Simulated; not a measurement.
# Na: a trial structure relaxed, part 2 of 2

Aim: relax Na from this start, omega type (P6/mmm, No. 191), and see where it ends.

DFT r2SCAN, scalar-relativistic, plane waves, PAW.

### Step 4. Relaxation repeated from the new cell

input.yaml

```yaml
crystal:
  lattice:
    - [6.0209705062, 0.0, 0.0]
    - [-3.0104852531, 5.2143134138, 0.0]
    - [0.0, 0.0, 3.6343568927]
  atoms:
    - { symbol: Na, position: [0.0, 0.0, 0.0] }
    - { symbol: Na, position: [0.3333333333, 0.6666666667, 0.5] }
    - { symbol: Na, position: [0.6666666667, 0.3333333333, 0.5] }
basis:
  ecutwfc: 500
kpoints:
  mp_grid: { grid: [9, 9, 12] }
hamiltonian:
  xc: r2scan
scf:
  occupations: { method: gaussian, width: 0.1 }
output:
  forces: true
  stress: true
  eigenvalues: true
relax:
  adjacent_minimum: "off"
  f_tol: 0.01
  max_steps: 80
  cell: { stress_tol: 0.05 }
```

Standard output (excerpt; [...] marks lines left out):

```text
Warning: RAYON_NUM_THREADS=1 ignored (pool sized by the plan → 1); use --threads N
[...]
Pseudopotentials: kind: paw
Pseudopotential: Na, paw, valence charge 9, recommended cutoff 500 eV (meta_gga), Na.paw
Functional definition: r2SCAN
[...]
Crystal: 3 atoms, lattice volume = 114.101 Å³
Basis set: ecut = 500 eV, 2869 PW (Γ), exchange–correlation on 180×180×108 points (64 copies of the dense FFT grid, shifted against one another)
Bands: 18, of which v1, the nominal top of the filled ones, is band 14 counted from 1 (13 counted from 0)
Symmetry: 24 space group operations
Space group: P6/mmm (ITA 191), of the structure as read, at distance tolerance 4.9e-5 Å
k-points: 84 of 972
[...]
SCF iter   1: F=—  HF=-4465.824773 eV  |F-HF|=—  |Δ(HF+E_count)|=         —  Δρ=7.10e-3  dr2=2.58e-2  dr2_τ=3.43e-4  ethr=1.77e-3  ⟨swp⟩=3.4  Hψ=6050  notcnv=0
[...]
--- Stress (GPa, compression-positive) ---
       -0.024499      -0.000000       0.000000
        0.000000      -0.024499      -0.000000
        0.000000      -0.000000      -0.026369
  P = ⅓ Tr σ = -0.0251 GPa (-0.251 kbar)
--- Band table (eV; the first three rows and the last of 84) ---
  k-point 0: bands = ["-53.9355", "-53.9330", "-53.8239", "-24.3603", "-24.3603", "-24.3350", "-24.3350", "-24.3309", "-24.3255", "-24.2311", "-24.2311", "-24.2258", "-1.7914", "3.7120", "3.7120", "3.7240", "3.7240", "4.9803"]
[...]
--- Relaxed structure (1 steps of the walk, 1 accepted, 1 SCFs on fresh bases) ---
  F+E_penalty+E_count = -4465.81106304 eV   max|allowed force component| = 1.012e-18 eV/Å   (the final SCF, on the basis selected at the relaxed cell)
  cell:  # Å, volume = 114.1015 Å³
    - [6.020970506196507, 0.0, 0.0]
    - [-3.0104852530982535, 5.214313413803025, 0.0]
    - [0.0, 0.0, 3.6343568927]
  atoms:
    - { symbol: Na, position: [0.0, 0.0, 0.0] }
    - { symbol: Na, position: [0.3333333333333333, 0.6666666666666666, 0.5] }
    - { symbol: Na, position: [0.6666666666666665, 0.3333333333333333, 0.5] }
```

Run time: 24 s. Hardware: 1 thread of an x86-64 CPU, shared host; peak memory 0.82 GiB.

Step by step:

```csv
step,E - E(step 1) (eV/cell),largest force component (eV/Å),pressure (GPa),volume (Å³)
1,0.0000,0.0000,-0.03,114.10
2,0.0000,0.0000,-0.03,114.10
```

Step 1 is the start. Step 2 repeats the geometry before it on a plane-wave basis chosen anew for that cell, so its energy need not be comparable with the rows above.

|  | before | after | change |
| --- | --- | --- | --- |
| a (Å) | 6.021 | 6.021 | 0.0 % |
| b (Å) | 6.021 | 6.021 | 0.0 % |
| c (Å) | 3.634 | 3.634 | 0.0 % |
| volume (Å³/atom) | 38.03 | 38.03 | 0.0 % |
| shortest distance (Å) | 3.476 | 3.476 | 0.0 % |
| space group (0.01 Å) | P6/mmm | P6/mmm | same |

Forces and stress were held to the start's 24 operations: a distortion of lower symmetry was not tested.

### Step 5. Results

This closing draws on all 2 parts. Changes of volume or cell count from the first structure of part 1.

```
       quantity                                                                       value
           cell  a = 6.021 Å, b = 6.021 Å, c = 3.634 Å, α = 90.00°, β = 90.00°, γ = 120.00°
    space group                                                            P6/mmm (No. 191)
         volume                                                               38.03 Å³/atom
gap on the mesh                                                                none (metal)
```

In words: The space group stayed P6/mmm, and from the first guess the volume went from 42.92 to 38.03 Å³/atom.
